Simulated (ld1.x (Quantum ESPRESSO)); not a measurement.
# A TM potential for promethium, from input to tests

Task: generate the file, and judge it by its errors in other configurations, its logarithmic derivatives, its ghosts and its cutoff.

Method: ld1.x (Quantum ESPRESSO) 7.5, PW91, scalar-relativistic.

## (1) The atom and the settings

The settings as typed:

| Property | Result |
| --- | --- |
| element | promethium (Pm, Z = 61) |
| type | norm-conserving Troullier–Martins (Kleinman–Bylander form) |
| frozen core | [Kr] 4d10 5s2 |
| valence charge | 13 |
| reference configuration | 4f5 5p6 5d0 6s1 6p0 (charge +1) |
| partial waves | 5p (bound): rc 2.60 bohr; 5d (bound, empty): rc 3.50 bohr; 4f (bound): rc 1.00 bohr; 6s (bound): rc 2.55 bohr |
| local potential | the s channel |
| core correction | a·sin(br)/r model core, default radius (core density twice the valence density) |

The nodes and maxima of the atom's own shells, from an earlier all-electron run, set the scale for the radii.

All-electron outer shells of the reference configuration (PW91, scalar-relativistic, ld1.x):

```json
{"shell": "4d", "level (eV)": "-128.80", "outermost node (bohr)": "0.29", "outermost maximum (bohr)": "0.60"}
{"shell": "5s", "level (eV)": "-48.00", "outermost node (bohr)": "0.70", "outermost maximum (bohr)": "1.29"}
{"shell": "5p", "level (eV)": "-28.78", "outermost node (bohr)": "0.75", "outermost maximum (bohr)": "1.46"}
{"shell": "6s", "level (eV)": "-8.33", "outermost node (bohr)": "1.72", "outermost maximum (bohr)": "3.50"}
{"shell": "4f", "level (eV)": "-8.22", "outermost node (bohr)": "–", "outermost maximum (bohr)": "0.64"}
{"shell": "5d", "level (eV)": "-7.30", "outermost node (bohr)": "0.86", "outermost maximum (bohr)": "2.12"}
{"shell": "6p", "level (eV)": "-5.29", "outermost node (bohr)": "2.06", "outermost maximum (bohr)": "4.43"}
```

## (2) Generating the potential

Contents of Pm.in:

```
 &input
   title='Pm', zed=61., rel=1, dft='PW91', iswitch=3,
   config='[Xe] 4f5 5d0 6s1 6p0',
   nld=4, rlderiv=3.80, eminld=-4.0, emaxld=5.0, deld=0.02
 /
 &inputp
   pseudotype=2, tm=.true., lloc=0,
   nlcc=.true.,
   file_pseudopw='Pm.UPF', file_wfcaegen='ae.wfc', file_wfcncgen='nc.wfc', file_beta='beta', file_chi='chi'
 /
4
5P  2  1   6.00   0.00  2.60  2.60  0.0
5D  3  2   0.00   0.00  3.50  3.50  0.0
4F  4  3   5.00   0.00  1.00  1.00  0.0
6S  1  0   1.00   0.00  2.55  2.55  0.0
 &test
   configts(1)='4f5 5p6 5d0 6s1 6p0'
 /
```

Started as:

```sh
$ ld1.x < Pm.in > Pm.out
```

Output in Pm.out (without the banner and most projector matrices):

```text
     Program LD1 v.7.5
     --------------------------- All-electron run ----------------------------

     Pm
     scalar relativistic calculation

     atomic number is 61.00
     dft =PW91   lsd =0 sic =0 latt =0  beta=0.20 tr2=1.0E-14
     Exchange-correlation= PW91
                           (   1   4   2   2   0   0   0)
     mesh =1259 r(mesh) = 100.89962 a.u. xmin = -7.00 dx = 0.01250
     1 Ry =  13.60569312 eV, c = 137.03599908

     n l     nl                  e(Ry)          e(Ha)          e(eV)
     1 0     1S 1( 2.00)     -3310.0188     -1655.0094    -45035.1000
     2 0     2S 1( 2.00)      -538.5414      -269.2707     -7327.2295
     2 1     2P 1( 6.00)      -480.9853      -240.4926     -6544.1381
     3 0     3S 1( 2.00)      -117.7773       -58.8886     -1602.4416
     3 1     3P 1( 6.00)       -99.7072       -49.8536     -1356.5856
     4 0     4S 1( 2.00)       -23.7675       -11.8837      -323.3729
     4 1     4P 1( 6.00)       -17.8385        -8.9193      -242.7053
     3 2     3D 1(10.00)       -74.9404       -37.4702     -1019.6165
     5 0     5S 1( 2.00)        -3.5282        -1.7641       -48.0043
     5 1     5P 1( 6.00)        -2.1151        -1.0575       -28.7769
     4 2     4D 1(10.00)        -9.4665        -4.7332      -128.7979
     4 3     4F 1( 5.00)        -0.6042        -0.3021        -8.2199
     5 2     5D 1( 0.00)        -0.5369        -0.2685        -7.3053
     6 0     6S 1( 1.00)        -0.6123        -0.3061        -8.3303
     6 1     6P 1( 0.00)        -0.3891        -0.1945        -5.2939

     final scf error:  1.6E-15 reached in  35 iterations

     Etot =  -20043.139497 Ry,  -10021.569748 Ha, -272700.805214 eV

     Ekin =   21379.307105 Ry,   10689.653552 Ha,  290880.291646 eV
     Encl =  -48707.632492 Ry,  -24353.816246 Ha, -662701.100439 eV
     Eh   =    7744.626108 Ry,    3872.313054 Ha,  105371.006182 eV
     Exc  =    -459.440217 Ry,    -229.720109 Ha,   -6251.002603 eV

     normalization and overlap integrals

     s(1S/1S) =  1.000000  <r> =   0.0232  <r2> =    0.0007  r(max) =   0.0148
     s(2S/2S) =  1.000000  <r> =   0.0990  <r2> =    0.0116  r(max) =   0.0843
     s(2P/2P) =  1.000000  <r> =   0.0871  <r2> =    0.0093  r(max) =   0.0673
     s(3S/3S) =  1.000000  <r> =   0.2605  <r2> =    0.0775  r(max) =   0.2379
     s(3P/3P) =  1.000000  <r> =   0.2588  <r2> =    0.0776  r(max) =   0.2350
     s(4S/4S) =  1.000000  <r> =   0.5929  <r2> =    0.3966  r(max) =   0.5497
     s(4P/4P) =  1.000000  <r> =   0.6278  <r2> =    0.4482  r(max) =   0.5779
     s(3D/3D) =  1.000000  <r> =   0.2362  <r2> =    0.0657  r(max) =   0.1924
     s(5S/5S) =  1.000000  <r> =   1.4397  <r2> =    2.3322  r(max) =   1.2861
     s(5P/5P) =  1.000000  <r> =   1.6890  <r2> =    3.2410  r(max) =   1.4574
     s(4D/4D) =  1.000000  <r> =   0.6883  <r2> =    0.5500  r(max) =   0.6000
     s(4F/4F) =  1.000000  <r> =   1.0511  <r2> =    1.5308  r(max) =   0.6387
     s(5D/5D) =  1.000000  <r> =   2.8422  <r2> =    9.6548  r(max) =   2.1204
     s(6S/6S) =  1.000000  <r> =   3.9610  <r2> =   17.6482  r(max) =   3.4960
     s(6P/6P) =  1.000000  <r> =   5.0797  <r2> =   28.9948  r(max) =   4.4332

     ------------------------ End of All-electron run ------------------------

     --------------------- Generating NC pseudopotential ---------------------

      Generating local pot.: lloc=0, matching radius rcloc =   2.5500

      Computing core charge for nlcc:

       r > 0.99 : true rho core
       r < 0.99 : rho core = a sin(br)/r    a=  21.21  b=   2.66

      Integrated core pseudo-charge :  11.76

      Wfc   5P  rcut= 2.622  Using Troullier-Martins method

      Wfc   5D  rcut= 3.540  Using Troullier-Martins method

      Wfc   4F  rcut= 0.989  Using Troullier-Martins method

     ------------------- End of pseudopotential generation -------------------

     [... the all-electron block is printed once more ...]


     Computing logarithmic derivative in   3.79201
     Computing logarithmic derivative in   3.79201
     Computing the partial wave expansion
       no projector for channel:   0
     R is outside the sphere for l=    1 j= 0.00
     R is outside the sphere for l=    2 j= 0.00
     R is outside the sphere for l=    3 j= 0.00

     ---------------------- Testing the pseudopotential ----------------------

     Pm
     scalar relativistic calculation

     atomic number is 61.00   valence charge is 13.00
     dft =PW91   lsd =0 sic =0 latt =0  beta=0.20 tr2=1.0E-14
     mesh =1259 r(mesh) = 100.89962 xmin = -7.00 dx = 0.01250

     n l     nl             e AE (Ry)        e PS (Ry)    De AE-PS (Ry)
     4 3     4F   1( 5.00)       -0.60415       -0.60401       -0.00015
     2 1     5P   1( 6.00)       -2.11506       -2.11506        0.00000
     3 2     5D   1( 0.00)       -0.53693       -0.53693        0.00000
     1 0     6S   1( 1.00)       -0.61227       -0.61227       -0.00000
     3 1     6P   1( 0.00)       -0.38909       -0.36513       -0.02396  !

     eps = 7.2E-15  iter = 12

     Etot =  -20043.139497 Ry,  -10021.569748 Ha, -272700.805214 eV
     Etotps =  -121.739032 Ry,     -60.869516 Ha,   -1656.343911 eV

     Ekin =     145.494191 Ry,      72.747095 Ha,    1979.549312 eV
     Encl =    -156.520279 Ry,     -78.260140 Ha,   -2129.566890 eV
     Ehrt =      85.782439 Ry,      42.891220 Ha,    1167.129547 eV
     Ecxc =     -40.941736 Ry,     -20.470868 Ha,    -557.040695 eV
     (Ecc =     -21.614928 Ry,     -10.807464 Ha,    -294.086082 eV)
     Epseu=    -155.553647 Ry,     -77.776823 Ha,   -2116.415185 eV

     ---------------------- End of pseudopotential test ----------------------
```

Run time: 1.9 s. Hardware: 1 thread, shared host. This counts the later configuration tests of the new file too.

All-electron and pseudo partial waves u(r) = r·R(r), from the program's wave files:

```
r (bohr)   4f AE   4f PS
   0.175  0.2217  0.0704
   0.350  0.7024  0.5765
   0.525  0.9490  1.0183
   0.700  0.9745  1.0092
   0.875  0.8994  0.9003
   1.050  0.7948  0.7948
   1.225  0.6902  0.6902
   1.400  0.5952  0.5952
   1.575  0.5120  0.5120
   1.750  0.4404  0.4404
   1.925  0.3793  0.3793
   2.100  0.3274  0.3274
   2.275  0.2833  0.2833
   2.450  0.2458  0.2458
   2.625  0.2139  0.2139
   2.800  0.1867  0.1867
   2.975  0.1634  0.1634
   3.150  0.1434  0.1434
   3.325  0.1261  0.1261
   3.500  0.1112  0.1112
   3.675  0.0982  0.0982
   3.850  0.0869  0.0869
   4.025  0.0769  0.0769
   4.200  0.0682  0.0682
   4.375  0.0604  0.0604
   4.550  0.0536  0.0536
```

(Continued in part 2 of 2.)
